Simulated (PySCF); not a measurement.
# A gas-phase reaction: H11NSi5 + AlCl3 → AlCl2H10NSi5 + ClH

Wanted: the reaction energy for `N[SiH]1[SiH2][SiH2][SiH2][SiH2]1` + `[Cl][Al]([Cl])[Cl]` → `[Cl][Al]([Cl])[NH][SiH]1[SiH2][SiH2][SiH2][SiH2]1` + `Cl`.

Computed with PySCF 2.14.0; each step states its level. No surroundings beyond the atoms listed, unless a continuum is named. Atoms count from 0, parts from 1.

## 1. Starting point

Each species was relaxed by itself at GFN1-xTB.

## 2. Reaction energy: PBE0-D3(BJ)/def2-SVP

What the job is given:

```
{"job": {"kind": "react", "xc": "PBE0", "basis": "def2-SVP", "disp": "d3bj"}, "charge": 0, "multiplicity": 1}
-1 H11NSi5 charge 0 multiplicity 1
N      3.117990    -0.185710     0.115730
Si     1.495330    -0.019230    -0.456180
Si     0.234770     1.812780     0.381960
Si    -2.025550     1.317120    -0.040740
Si    -2.177520    -1.036550    -0.060840
Si     0.031240    -1.860020    -0.103980
H      3.948350    -0.162720    -0.456610
H      3.396640    -0.324350     1.075940
H      1.722230     0.155500    -1.896770
H      0.416240     1.906160     1.842040
H      0.667930     3.160160    -0.013720
H     -2.988240     1.998780     0.836350
H     -2.437670     1.844430    -1.352540
H     -3.012390    -1.532580    -1.165870
H     -2.924790    -1.562120     1.092610
H      0.311630    -2.496240     1.195820
H      0.223810    -3.015410    -0.993210

-1 AlCl3 charge 0 multiplicity 1
Cl    -1.966450    -0.002290    -0.610960
Al    -0.000150    -0.000000     0.000220
Cl     1.472880     0.668770    -1.274050
Cl     0.493720    -0.666470     1.884790

+1 AlCl2H10NSi5 charge 0 multiplicity 1
Cl    -0.881800     0.976850    -1.354580
Al    -2.515470     1.157380    -0.007330
Cl    -4.215810     2.165290    -0.578900
N     -2.077240     0.317160     1.527860
Si    -0.495330    -0.456940     1.639770
Si    -0.288910    -2.030960    -0.138850
Si     1.124060    -1.146200    -1.798640
Si     2.042470     0.846620    -0.963580
Si     1.188560     1.173500     1.204000
H     -2.752370     0.312210     2.284940
H     -0.539230    -1.007330     3.002520
H      0.117620    -3.384010     0.278490
H     -1.634150    -2.331960    -0.682620
H      0.477560    -1.033450    -3.110880
H      2.184000    -2.122590    -2.128600
H      3.518210     0.771570    -0.915280
H      1.885060     2.018260    -1.832560
H      0.608520     2.528850     1.355240
H      2.254260     1.245740     2.218990

+1 ClH charge 0 multiplicity 1
Cl     0.632480     0.000730    -0.007090
H     -0.632480    -0.000730     0.007090
```

With the program's defaults for keys left out, this is: PBE0-D3(BJ)/def2-SVP reaction energy of separated species, gas phase.

The run is started by

```
$ OMP_NUM_THREADS=1 python cluster_run.py task.json out
```

One launch serves the whole session: the jobs run in the order shown.

The log of the run:

```text
species 1 (H11NSi5)
coarse grid: 16008 points
cycle   1  E = -1507.4589750485  dE =  3.658e-02  |g| = 4.072e-01  |ddm| = 3.841e+00
cycle   2  E = -1507.4191151149  dE =  3.986e-02  |g| = 5.720e-01  |ddm| = 9.267e-01
cycle   3  E = -1507.4974727471  dE = -7.836e-02  |g| = 4.116e-02  |ddm| = 6.335e-01
cycle   4  E = -1507.4979634690  dE = -4.907e-04  |g| = 9.166e-03  |ddm| = 7.160e-02
cycle   5  E = -1507.4979931462  dE = -2.968e-05  |g| = 3.548e-03  |ddm| = 2.016e-02
cycle   6  E = -1507.4979980586  dE = -4.912e-06  |g| = 5.673e-04  |ddm| = 5.995e-03
final grid: 129720 points
cycle   7  E = -1507.6772272908  dE = -9.190e-06  |g| = 4.891e-03  |ddm| = 2.129e-02
cycle   8  E = -1507.6772212943  dE =  5.997e-06  |g| = 7.134e-03  |ddm| = 1.090e-02
cycle   9  E = -1507.6772325880  dE = -1.129e-05  |g| = 1.998e-04  |ddm| = 6.515e-03
cycle  10  E = -1507.6772326017  dE = -1.367e-08  |g| = 9.029e-05  |ddm| = 4.491e-04
cycle  11  E = -1507.6772326050  dE = -3.290e-09  |g| = 1.377e-05  |ddm| = 1.430e-04
cycle  12  E = -1507.6772326050  dE = -6.457e-11  |g| = 4.252e-06  |ddm| = 2.728e-05
converged SCF energy = -1507.6772326050

species 2 (AlCl3)
coarse grid: 6496 points
cycle   1  E = -1621.9536905629  dE =  2.759e-01  |g| = 3.793e-01  |ddm| = 2.219e+00
cycle   2  E = -1621.9425478901  dE =  1.114e-02  |g| = 4.363e-01  |ddm| = 1.080e+00
cycle   3  E = -1621.9982652777  dE = -5.572e-02  |g| = 3.055e-02  |ddm| = 5.950e-01
cycle   4  E = -1621.9985167653  dE = -2.515e-04  |g| = 6.138e-03  |ddm| = 3.717e-02
cycle   5  E = -1621.9985271338  dE = -1.037e-05  |g| = 3.039e-04  |ddm| = 7.983e-03
cycle   6  E = -1621.9985271630  dE = -2.918e-08  |g| = 4.027e-05  |ddm| = 5.001e-04
final grid: 47128 points
cycle   7  E = -1622.1659381683  dE = -5.872e-06  |g| = 2.087e-03  |ddm| = 7.795e-03
cycle   8  E = -1622.1659384097  dE = -2.415e-07  |g| = 1.822e-03  |ddm| = 5.013e-03
cycle   9  E = -1622.1659392611  dE = -8.514e-07  |g| = 2.589e-04  |ddm| = 2.492e-03
cycle  10  E = -1622.1659392818  dE = -2.073e-08  |g| = 1.129e-05  |ddm| = 3.253e-04
cycle  11  E = -1622.1659392819  dE = -4.093e-11  |g| = 2.886e-06  |ddm| = 1.406e-05
converged SCF energy = -1622.1659392819

species 3 (AlCl2H10NSi5)
coarse grid: 20256 points
cycle   1  E = -2668.9296188690  dE =  4.572e-01  |g| = 5.395e-01  |ddm| = 4.394e+00
cycle   2  E = -2668.8466358373  dE =  8.298e-02  |g| = 7.962e-01  |ddm| = 1.280e+00
cycle   3  E = -2669.0002838408  dE = -1.536e-01  |g| = 1.199e-01  |ddm| = 7.965e-01
cycle   4  E = -2669.0040290172  dE = -3.745e-03  |g| = 3.505e-02  |ddm| = 1.917e-01
cycle   5  E = -2669.0043907097  dE = -3.617e-04  |g| = 7.020e-03  |ddm| = 6.046e-02
cycle   6  E = -2669.0044050300  dE = -1.432e-05  |g| = 1.468e-03  |ddm| = 1.363e-02
cycle   7  E = -2669.0044057864  dE = -7.564e-07  |g| = 3.232e-04  |ddm| = 3.444e-03
final grid: 159728 points
cycle   8  E = -2669.3077843588  dE = -1.236e-05  |g| = 5.053e-03  |ddm| = 2.428e-02
cycle   9  E = -2669.3077747699  dE =  9.589e-06  |g| = 8.177e-03  |ddm| = 1.215e-02
cycle  10  E = -2669.3077903368  dE = -1.557e-05  |g| = 6.638e-04  |ddm| = 7.488e-03
cycle  11  E = -2669.3077904611  dE = -1.243e-07  |g| = 1.011e-04  |ddm| = 9.633e-04
cycle  12  E = -2669.3077904639  dE = -2.745e-09  |g| = 4.575e-05  |ddm| = 2.132e-04
cycle  13  E = -2669.3077904646  dE = -6.830e-10  |g| = 8.312e-06  |ddm| = 8.182e-05
converged SCF energy = -2669.3077904646

species 4 (ClH)
coarse grid: 2248 points
cycle   1  E = -460.4453721278  dE = -4.794e-02  |g| = 1.969e-01  |ddm| = 1.047e+00
cycle   2  E = -460.4505259776  dE = -5.154e-03  |g| = 1.599e-01  |ddm| = 4.286e-01
cycle   3  E = -460.4573974291  dE = -6.871e-03  |g| = 6.062e-03  |ddm| = 1.903e-01
cycle   4  E = -460.4574049336  dE = -7.505e-06  |g| = 2.038e-03  |ddm| = 6.019e-03
final grid: 17120 points
cycle   5  E = -460.5018717514  dE = -2.812e-06  |g| = 2.037e-03  |ddm| = 5.868e-03
cycle   6  E = -460.5018723949  dE = -6.435e-07  |g| = 1.263e-03  |ddm| = 3.601e-03
cycle   7  E = -460.5018727743  dE = -3.794e-07  |g| = 8.014e-06  |ddm| = 1.336e-03
cycle   8  E = -460.5018727743  dE = -1.813e-11  |g| = 1.145e-06  |ddm| = 8.791e-06
converged SCF energy = -460.5018727743

Reaction energy = 16.164 kcal/mol
```

Run time: 46 s. Hardware: 1 thread of Intel Xeon Platinum 8259CL at 2.50GHz, shared host; peak memory 0.75 GiB.

Species by species (with the dispersion term, which the log's SCF energies lack):

```tsv
ν	species	energy (Eh)	HOMO (eV)
-1	N[SiH]1[SiH2][SiH2][SiH2][SiH2]1	-1507.69686	-6.59
-1	[Cl][Al]([Cl])[Cl]	-1622.17036	-9.25
+1	[Cl][Al]([Cl])[NH][SiH]1[SiH2][SiH2][SiH2][SiH2]1	-2669.33933	-6.95
+1	Cl	-460.50214	-9.04
```

## 3. Reaction energy: PBE0-D4/def2-SVP

The job, as its differences from that of step 2:

```diff
@@ -1,2 +1,2 @@
-{"job": {"kind": "react", "xc": "PBE0", "basis": "def2-SVP", "disp": "d3bj"}, "charge": 0, "multiplicity": 1}
+{"job": {"kind": "react", "xc": "PBE0", "basis": "def2-SVP", "disp": "d4"}, "charge": 0, "multiplicity": 1}
 -1 H11NSi5 charge 0 multiplicity 1
```

With the program's defaults for keys left out, this is: PBE0-D4/def2-SVP reaction energy of separated species, gas phase.

The log of the run:

```text
species 1 (H11NSi5)
coarse grid: 16008 points
cycle   1  E = -1507.4589750485  dE =  3.658e-02  |g| = 4.072e-01  |ddm| = 3.841e+00
cycle   2  E = -1507.4191151149  dE =  3.986e-02  |g| = 5.720e-01  |ddm| = 9.267e-01
cycle   3  E = -1507.4974727471  dE = -7.836e-02  |g| = 4.116e-02  |ddm| = 6.335e-01
cycle   4  E = -1507.4979634690  dE = -4.907e-04  |g| = 9.166e-03  |ddm| = 7.160e-02
cycle   5  E = -1507.4979931462  dE = -2.968e-05  |g| = 3.548e-03  |ddm| = 2.016e-02
cycle   6  E = -1507.4979980586  dE = -4.912e-06  |g| = 5.673e-04  |ddm| = 5.995e-03
final grid: 129720 points
cycle   7  E = -1507.6772272908  dE = -9.190e-06  |g| = 4.891e-03  |ddm| = 2.129e-02
cycle   8  E = -1507.6772212943  dE =  5.997e-06  |g| = 7.134e-03  |ddm| = 1.090e-02
cycle   9  E = -1507.6772325880  dE = -1.129e-05  |g| = 1.998e-04  |ddm| = 6.515e-03
cycle  10  E = -1507.6772326017  dE = -1.367e-08  |g| = 9.029e-05  |ddm| = 4.491e-04
cycle  11  E = -1507.6772326050  dE = -3.290e-09  |g| = 1.377e-05  |ddm| = 1.430e-04
cycle  12  E = -1507.6772326050  dE = -6.457e-11  |g| = 4.252e-06  |ddm| = 2.728e-05
converged SCF energy = -1507.6772326050

species 2 (AlCl3)
coarse grid: 6496 points
cycle   1  E = -1621.9536905629  dE =  2.759e-01  |g| = 3.793e-01  |ddm| = 2.219e+00
cycle   2  E = -1621.9425478901  dE =  1.114e-02  |g| = 4.363e-01  |ddm| = 1.080e+00
cycle   3  E = -1621.9982652777  dE = -5.572e-02  |g| = 3.055e-02  |ddm| = 5.950e-01
cycle   4  E = -1621.9985167653  dE = -2.515e-04  |g| = 6.138e-03  |ddm| = 3.717e-02
cycle   5  E = -1621.9985271338  dE = -1.037e-05  |g| = 3.039e-04  |ddm| = 7.983e-03
cycle   6  E = -1621.9985271630  dE = -2.918e-08  |g| = 4.027e-05  |ddm| = 5.001e-04
final grid: 47128 points
cycle   7  E = -1622.1659381683  dE = -5.872e-06  |g| = 2.087e-03  |ddm| = 7.795e-03
cycle   8  E = -1622.1659384097  dE = -2.415e-07  |g| = 1.822e-03  |ddm| = 5.013e-03
cycle   9  E = -1622.1659392611  dE = -8.514e-07  |g| = 2.589e-04  |ddm| = 2.492e-03
cycle  10  E = -1622.1659392818  dE = -2.073e-08  |g| = 1.129e-05  |ddm| = 3.253e-04
cycle  11  E = -1622.1659392819  dE = -4.093e-11  |g| = 2.886e-06  |ddm| = 1.406e-05
converged SCF energy = -1622.1659392819

species 3 (AlCl2H10NSi5)
coarse grid: 20256 points
cycle   1  E = -2668.9296188690  dE =  4.572e-01  |g| = 5.395e-01  |ddm| = 4.394e+00
cycle   2  E = -2668.8466358373  dE =  8.298e-02  |g| = 7.962e-01  |ddm| = 1.280e+00
cycle   3  E = -2669.0002838408  dE = -1.536e-01  |g| = 1.199e-01  |ddm| = 7.965e-01
cycle   4  E = -2669.0040290172  dE = -3.745e-03  |g| = 3.505e-02  |ddm| = 1.917e-01
cycle   5  E = -2669.0043907097  dE = -3.617e-04  |g| = 7.020e-03  |ddm| = 6.046e-02
cycle   6  E = -2669.0044050300  dE = -1.432e-05  |g| = 1.468e-03  |ddm| = 1.363e-02
cycle   7  E = -2669.0044057864  dE = -7.564e-07  |g| = 3.232e-04  |ddm| = 3.444e-03
final grid: 159728 points
cycle   8  E = -2669.3077843588  dE = -1.236e-05  |g| = 5.053e-03  |ddm| = 2.428e-02
cycle   9  E = -2669.3077747699  dE =  9.589e-06  |g| = 8.177e-03  |ddm| = 1.215e-02
cycle  10  E = -2669.3077903368  dE = -1.557e-05  |g| = 6.638e-04  |ddm| = 7.488e-03
cycle  11  E = -2669.3077904611  dE = -1.243e-07  |g| = 1.011e-04  |ddm| = 9.633e-04
cycle  12  E = -2669.3077904639  dE = -2.745e-09  |g| = 4.575e-05  |ddm| = 2.132e-04
cycle  13  E = -2669.3077904646  dE = -6.830e-10  |g| = 8.312e-06  |ddm| = 8.182e-05
converged SCF energy = -2669.3077904646

species 4 (ClH)
coarse grid: 2248 points
cycle   1  E = -460.4453721278  dE = -4.794e-02  |g| = 1.969e-01  |ddm| = 1.047e+00
cycle   2  E = -460.4505259776  dE = -5.154e-03  |g| = 1.599e-01  |ddm| = 4.286e-01
cycle   3  E = -460.4573974291  dE = -6.871e-03  |g| = 6.062e-03  |ddm| = 1.903e-01
cycle   4  E = -460.4574049336  dE = -7.505e-06  |g| = 2.038e-03  |ddm| = 6.019e-03
final grid: 17120 points
cycle   5  E = -460.5018717514  dE = -2.812e-06  |g| = 2.037e-03  |ddm| = 5.868e-03
cycle   6  E = -460.5018723949  dE = -6.435e-07  |g| = 1.263e-03  |ddm| = 3.601e-03
cycle   7  E = -460.5018727743  dE = -3.794e-07  |g| = 8.014e-06  |ddm| = 1.336e-03
cycle   8  E = -460.5018727743  dE = -1.813e-11  |g| = 1.145e-06  |ddm| = 8.791e-06
converged SCF energy = -460.5018727743

Reaction energy = 16.228 kcal/mol
```

Wall time 54 s (1 thread of Intel Xeon Platinum 8259CL at 2.50GHz, shared host); peak memory 0.76 GiB.

Reaction energy at this level: 16.23 kcal/mol.

## 4. Reaction energy: B3LYP-D3(0)/STO-3G

The job, as its differences from that of step 3:

```diff
@@ -1,2 +1,2 @@
-{"job": {"kind": "react", "xc": "PBE0", "basis": "def2-SVP", "disp": "d4"}, "charge": 0, "multiplicity": 1}
+{"job": {"kind": "react", "xc": "B3LYP", "basis": "STO-3G", "disp": "d3zero", "scf": {"damp": 0.2}, "grid": 4}, "charge": 0, "multiplicity": 1}
 -1 H11NSi5 charge 0 multiplicity 1
```

With the program's defaults for keys left out, this is: B3LYP-D3(0)/STO-3G reaction energy of separated species, gas phase.

The log of the run:

```text
species 1 (H11NSi5)
damping 0.20 in the first 6 cycles
final grid: 345256 points
cycle   1  E = -1491.3441530377  dE = -6.577e-01  |g| = 4.438e-01  |ddm| = 4.601e+00
cycle   2  E = -1491.3773913038  dE = -3.324e-02  |g| = 3.029e-01  |ddm| = 1.065e+00
cycle   3  E = -1491.3944528179  dE = -1.706e-02  |g| = 1.993e-01  |ddm| = 7.965e-01
cycle   4  E = -1491.4017435601  dE = -7.291e-03  |g| = 1.342e-01  |ddm| = 5.181e-01
cycle   5  E = -1491.4050761933  dE = -3.333e-03  |g| = 8.834e-02  |ddm| = 3.504e-01
cycle   6  E = -1491.4044889131  dE =  5.873e-04  |g| = 9.804e-02  |ddm| = 2.940e-01
cycle   7  E = -1491.4041081320  dE =  3.808e-04  |g| = 1.032e-01  |ddm| = 3.182e-01
cycle   8  E = -1491.4076785085  dE = -3.570e-03  |g| = 1.140e-03  |ddm| = 1.624e-01
cycle   9  E = -1491.4076789022  dE = -3.937e-07  |g| = 5.580e-04  |ddm| = 3.055e-03
cycle  10  E = -1491.4076790336  dE = -1.314e-07  |g| = 2.562e-05  |ddm| = 1.136e-03
cycle  11  E = -1491.4076790340  dE = -3.761e-10  |g| = 7.137e-06  |ddm| = 8.229e-05
converged SCF energy = -1491.4076790340

species 2 (AlCl3)
damping 0.20 in the first 6 cycles
final grid: 114760 points
cycle   1  E = -1605.1870371836  dE = -6.310e-01  |g| = 4.950e-01  |ddm| = 2.451e+00
cycle   2  E = -1605.2796761404  dE = -9.264e-02  |g| = 2.539e-01  |ddm| = 1.587e+00
cycle   3  E = -1605.2985757138  dE = -1.890e-02  |g| = 1.284e-01  |ddm| = 7.542e-01
cycle   4  E = -1605.3038277517  dE = -5.252e-03  |g| = 6.586e-02  |ddm| = 3.914e-01
cycle   5  E = -1605.3051471665  dE = -1.319e-03  |g| = 3.360e-02  |ddm| = 1.979e-01
cycle   6  E = -1605.3052409603  dE = -9.379e-05  |g| = 3.018e-02  |ddm| = 1.275e-01
cycle   7  E = -1605.3053249598  dE = -8.400e-05  |g| = 2.660e-02  |ddm| = 1.134e-01
cycle   8  E = -1605.3056205979  dE = -2.956e-04  |g| = 5.447e-05  |ddm| = 5.311e-02
cycle   9  E = -1605.3056205994  dE = -1.510e-09  |g| = 5.282e-06  |ddm| = 1.376e-04
cycle  10  E = -1605.3056205994  dE = -1.728e-11  |g| = 3.171e-07  |ddm| = 1.360e-05
converged SCF energy = -1605.3056205994

species 3 (AlCl2H10NSi5)
damping 0.20 in the first 6 cycles
final grid: 415616 points
cycle   1  E = -2640.7278319473  dE = -8.965e-01  |g| = 6.847e-01  |ddm| = 5.143e+00
cycle   2  E = -2640.6591289358  dE =  6.870e-02  |g| = 8.994e-01  |ddm| = 2.173e+00
cycle   3  E = -2640.6989286096  dE = -3.980e-02  |g| = 7.431e-01  |ddm| = 2.284e+00
cycle   4  E = -2640.4628866656  dE =  2.360e-01  |g| = 1.211e+00  |ddm| = 2.641e+00
cycle   5  E = -2640.5596176914  dE = -9.673e-02  |g| = 9.379e-01  |ddm| = 2.969e+00
cycle   6  E = -2638.7188076894  dE =  1.841e+00  |g| = 2.350e+00  |ddm| = 4.501e+00
cycle   7  E = -2631.1682015453  dE =  7.551e+00  |g| = 2.378e+00  |ddm| = 9.946e+00
cycle   8  E = -2637.7127316569  dE = -6.545e+00  |g| = 2.555e+00  |ddm| = 1.071e+01
cycle   9  E = -2638.6751128915  dE = -9.624e-01  |g| = 2.295e+00  |ddm| = 1.155e+00
cycle  10  E = -2638.2555608762  dE =  4.196e-01  |g| = 2.434e+00  |ddm| = 4.343e-01
cycle  11  E = -2638.1751003935  dE =  8.046e-02  |g| = 2.455e+00  |ddm| = 7.590e-01
cycle  12  E = -2639.1136094263  dE = -9.385e-01  |g| = 2.148e+00  |ddm| = 1.178e+00
cycle  13  E = -2638.7438767312  dE =  3.697e-01  |g| = 2.306e+00  |ddm| = 4.427e-01
cycle  14  E = -2639.5049790308  dE = -7.611e-01  |g| = 1.949e+00  |ddm| = 9.447e-01
cycle  15  E = -2640.0570555116  dE = -5.521e-01  |g| = 1.538e+00  |ddm| = 8.906e-01
cycle  16  E = -2640.7992401932  dE = -7.422e-01  |g| = 5.046e-01  |ddm| = 3.179e+00
cycle  17  E = -2640.9028037394  dE = -1.036e-01  |g| = 7.271e-02  |ddm| = 9.410e-01
cycle  18  E = -2640.9048816003  dE = -2.078e-03  |g| = 1.453e-02  |ddm| = 1.535e-01
cycle  19  E = -2640.9049717095  dE = -9.011e-05  |g| = 3.843e-03  |ddm| = 3.479e-02
cycle  20  E = -2640.9049772455  dE = -5.536e-06  |g| = 9.121e-04  |ddm| = 7.887e-03
cycle  21  E = -2640.9049775284  dE = -2.829e-07  |g| = 1.572e-04  |ddm| = 1.485e-03
cycle  22  E = -2640.9049775365  dE = -8.148e-09  |g| = 5.366e-05  |ddm| = 2.859e-04
cycle  23  E = -2640.9049775377  dE = -1.169e-09  |g| = 6.516e-06  |ddm| = 9.938e-05
cycle  24  E = -2640.9049775377  dE = -1.000e-11  |g| = 9.177e-07  |ddm| = 1.383e-05
converged SCF energy = -2640.9049775377

species 4 (ClH)
damping 0.20 in the first 6 cycles
final grid: 44400 points
cycle   1  E = -455.7344104597  dE = -2.968e-01  |g| = 2.040e-01  |ddm| = 1.307e+00
cycle   2  E = -455.7566319458  dE = -2.222e-02  |g| = 3.405e-02  |ddm| = 5.625e-01
cycle   3  E = -455.7572007393  dE = -5.688e-04  |g| = 6.788e-03  |ddm| = 9.334e-02
cycle   4  E = -455.7572236562  dE = -2.292e-05  |g| = 1.307e-03  |ddm| = 1.878e-02
cycle   5  E = -455.7572245003  dE = -8.440e-07  |g| = 2.517e-04  |ddm| = 3.558e-03
cycle   6  E = -455.7572245250  dE = -2.475e-08  |g| = 1.234e-04  |ddm| = 8.675e-04
cycle   7  E = -455.7572245310  dE = -5.956e-09  |g| = 6.057e-05  |ddm| = 4.235e-04
cycle   8  E = -455.7572245329  dE = -1.888e-09  |g| = 5.627e-09  |ddm| = 1.393e-04
cycle   9  E = -455.7572245329  dE =  0.000e+00  |g| = 3.505e-09  |ddm| = 6.244e-09
converged SCF energy = -455.7572245329

Reaction energy = 26.805 kcal/mol
```

It took 1.9 min on 1 thread of Intel Xeon Platinum 8259CL at 2.50GHz, shared host; peak memory 0.62 GiB.

A minimal basis is unusable here, so the run is left out of the summary.

(Part 1 of 2 ends here.)
